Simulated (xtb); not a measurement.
# CH7ClOSi2 (SMILES CO[SiH]([SiH3])Cl): GFN1-xTB

What is the vertical singlet–triplet gap of CH7ClOSi2 at GFN1-xTB? 

The results are computed with xtb 6.7.1.

16 further runs of the same task are left out: 16 set aside as unsound or not needed.

### 1 Starting point

CH7ClOSi2: 12 atoms, total charge 0, spin state singlet. SMILES: `CO[SiH]([SiH3])Cl`. Geometry: relaxed at PBE0-D4/def2-TZVP. This is one conformer, not always the lowest.

Bond lengths: C1–O2 1.413 Å, O2–Si3 1.632 Å, Si3–Si4 2.334 Å, Si3–Cl5 2.070 Å, C1–H6 1.094 Å, C1–H7 1.091 Å, C1–H8 1.096 Å, Si3–H9 1.488 Å, Si4–H10 1.485 Å, Si4–H11 1.487 Å, Si4–H12 1.487 Å. Some angles: C1–O2–Si3 124.1°, O2–Si3–Si4 107.6°, O2–Si3–Cl5 110.4°, Si4–Si3–Cl5 108.9°, O2–C1–H6 110.8°, O2–C1–H7 108.0°, O2–C1–H8 111.4°, O2–Si3–H9 110.1°, Si4–Si3–H9 115.2°, Cl5–Si3–H9 104.7°.

### 2 Energy and gradient at GFN1-xTB

File input.inp:

```
$chrg 0
$spin 0
$end
```

File start.xyz:

```xyz
12
CH7ClOSi2
C      0.963900     1.859000     0.935600
O      0.554300     0.879500     0.002700
Si    -0.281200    -0.466200     0.395800
Si    -0.615300    -1.686200    -1.565800
Cl    -2.123400     0.036800     1.193800
H      0.105600     2.430500     1.300800
H      1.653300     2.537600     0.432100
H      1.476900     1.405400     1.791100
H      0.416100    -1.200500     1.486300
H     -1.378200    -0.862000    -2.538100
H     -1.387700    -2.914700    -1.243000
H      0.692600    -2.074300    -2.157300
```

On the command line:

```sh
$ xtb start.xyz --gfn 1 -I input.inp --grad --parallel 1 > start.out 2> xtb.err
```

The program printed:

```text
* xtb version 6.7.1
[...]
          :  # basis functions                  52          :
[...]
          :  # electrons                        32          :
[...]
          :  Hamiltonian                  GFN1-xTB          :
[...]
          :  net charge                          0          :
          :  unpaired electrons                  0          :
[...]
   *** convergence criteria satisfied after 10 iterations ***
[...]
         ::                     SUMMARY                     ::
         :::::::::::::::::::::::::::::::::::::::::::::::::::::
         :: total energy             -18.681286474787 Eh    ::
         :: gradient norm              0.037101049428 Eh/a0 ::
         :: HOMO-LUMO gap              4.572415467702 eV    ::
         ::.................................................::
         :: SCC energy               -18.798187608530 Eh    ::
         :: -> electrostatic           0.038188406210 Eh    ::
         :: repulsion energy           0.121627312452 Eh    ::
         :: dispersion energy         -0.004726178709 Eh    ::
         :: halogen bond corr.         0.000000000000 Eh    ::
         :: add. restraining           0.000000000000 Eh    ::
         :: total charge               0.000000000000 e     ::
         :::::::::::::::::::::::::::::::::::::::::::::::::::::
[...]
        16        2.0000           -0.4071061             -11.0779 (HOMO)
        17                         -0.2390730              -6.5055 (LUMO)
[...]
     #   Z sym  total        # sym  WBO       # sym  WBO       # sym  WBO
 ---------------------------------------------------------------------------
     1   6 C    3.904 --     7 H    0.986     8 H    0.984     6 H    0.984
                             2 O    0.904
     2   8 O    2.330 --     3 Si   1.320     1 C    0.904
     3  14 Si   4.667 --     2 O    1.320     5 Cl   1.301     4 Si   0.971
                             9 H    0.908
     4  14 Si   3.874 --     3 Si   0.971    12 H    0.918    11 H    0.917
                            10 H    0.913
     5  17 Cl   1.410 --     3 Si   1.301
     6   1 H    1.011 --     1 C    0.984
     7   1 H    1.017 --     1 C    0.986
     8   1 H    1.009 --     1 C    0.984
     9   1 H    0.990 --     3 Si   0.908
    10   1 H    0.989 --     4 Si   0.913
[...]
          | TOTAL ENERGY              -18.681286474787 Eh   |
          | GRADIENT NORM               0.037101049428 Eh/α |
          | HOMO-LUMO GAP               4.572415467702 eV   |
           -------------------------------------------------
[...]
```

Standard error:

```text
normal termination of xtb
```

Run time: 0.072 s. Hardware: 1 thread of Intel Xeon Platinum 8488C (Sapphire Rapids), shared host.

### 3 The triplet, same level

File in.coord:

```
$coord angs
     0.9639000     1.8590000     0.9356000  C
     0.5543000     0.8795000     0.0027000  O
    -0.2812000    -0.4662000     0.3958000  Si
    -0.6153000    -1.6862000    -1.5658000  Si
    -2.1234000     0.0368000     1.1938000  Cl
     0.1056000     2.4305000     1.3008000  H
     1.6533000     2.5376000     0.4321000  H
     1.4769000     1.4054000     1.7911000  H
     0.4161000    -1.2005000     1.4863000  H
    -1.3782000    -0.8620000    -2.5381000  H
    -1.3877000    -2.9147000    -1.2430000  H
     0.6926000    -2.0743000    -2.1573000  H
$end
```

On the command line:

```sh
$ xtb in.coord --grad --gfn 1 --chrg 0 -u 2 > run.log 2> xtb.err
```

The program printed:

```text
* xtb version 6.7.1
[...]
          :  # basis functions                  52          :
[...]
          :  # electrons                        32          :
[...]
          :  Hamiltonian                  GFN1-xTB          :
[...]
          :  net charge                          0          :
          :  unpaired electrons                  2          :
[...]
   *** convergence criteria satisfied after 10 iterations ***
[...]
         ::                     SUMMARY                     ::
         :::::::::::::::::::::::::::::::::::::::::::::::::::::
         :: total energy             -18.507058282175 Eh    ::
         :: gradient norm              0.047272474665 Eh/a0 ::
         :: HOMO-LUMO gap              0.262200603656 eV    ::
         ::.................................................::
         :: SCC energy               -18.623959415918 Eh    ::
         :: -> electrostatic           0.035713187580 Eh    ::
         :: repulsion energy           0.121627312452 Eh    ::
         :: dispersion energy         -0.004726178709 Eh    ::
         :: halogen bond corr.         0.000000000000 Eh    ::
         :: add. restraining           0.000000000000 Eh    ::
         :: total charge              -0.000000000000 e     ::
         :::::::::::::::::::::::::::::::::::::::::::::::::::::
[...]
        17        0.9938           -0.2135273              -5.8104 (HOMO)
        18        0.0062           -0.2038916              -5.5482 (LUMO)
[...]
     #   Z sym  total        # sym  WBO       # sym  WBO       # sym  WBO
 ---------------------------------------------------------------------------
     1   6 C    3.911 --     7 H    0.986     8 H    0.985     6 H    0.985
                             2 O    0.904
     2   8 O    2.315 --     3 Si   1.301     1 C    0.904
     3  14 Si   4.672 --     2 O    1.301     5 Cl   1.279     4 Si   1.078
                             9 H    0.863
     4  14 Si   3.941 --     3 Si   1.078    11 H    0.899    12 H    0.898
                            10 H    0.896
     5  17 Cl   1.428 --     3 Si   1.279
     6   1 H    1.012 --     1 C    0.985
     7   1 H    1.018 --     1 C    0.986
     8   1 H    1.021 --     1 C    0.985
     9   1 H    0.986 --     3 Si   0.863
    10   1 H    0.987 --     4 Si   0.896
[...]
          | TOTAL ENERGY              -18.507058282175 Eh   |
          | GRADIENT NORM               0.047272474665 Eh/α |
          | HOMO-LUMO GAP               0.262200603656 eV   |
           -------------------------------------------------
[...]
```

Standard error:

```text
normal termination of xtb
```

Wall time 0.087 s (1 thread of Intel Xeon Platinum 8488C (Sapphire Rapids), shared host).

### 4 Summary of results

Level: GFN1-xTB.

| quantity | value |
| --- | --- |
| singlet: total energy | -18.68129 Eh |
| singlet: dipole moment | 2.23 D |
| singlet: HOMO energy | -11.08 eV |
| singlet: LUMO energy | -6.51 eV |
| singlet: HOMO–LUMO gap | 4.57 eV |
| singlet: dispersion energy | -12.41 kJ/mol |
| singlet: largest force on an atom | 0.939 eV/Å |
| triplet: total energy | -18.50706 Eh |
| triplet: dipole moment | 2.16 D |
| triplet: HOMO energy (partly filled) | -5.81 eV |
| triplet: LUMO energy | -5.55 eV |
| triplet: dispersion energy | -12.41 kJ/mol |
| triplet: largest force on an atom | 1.522 eV/Å |
| vertical energy of the triplet above the singlet | 4.741 eV |

In words: The method runs without spin polarisation, so open shells lack the exchange term that lowers high spin: such gaps come out too high and can have the wrong sign. The largest force (singlet) is 0.94 eV/Å: the shape isn't a stationary point for this species at this level. At this shape the triplet lies 4.74 eV (457 kJ/mol) above the singlet. Mulliken charges (singlet) run from -0.41 on O2 to +0.37 on Si3. Mulliken charges (triplet) run from -0.42 on O2 to +0.37 on Si3.
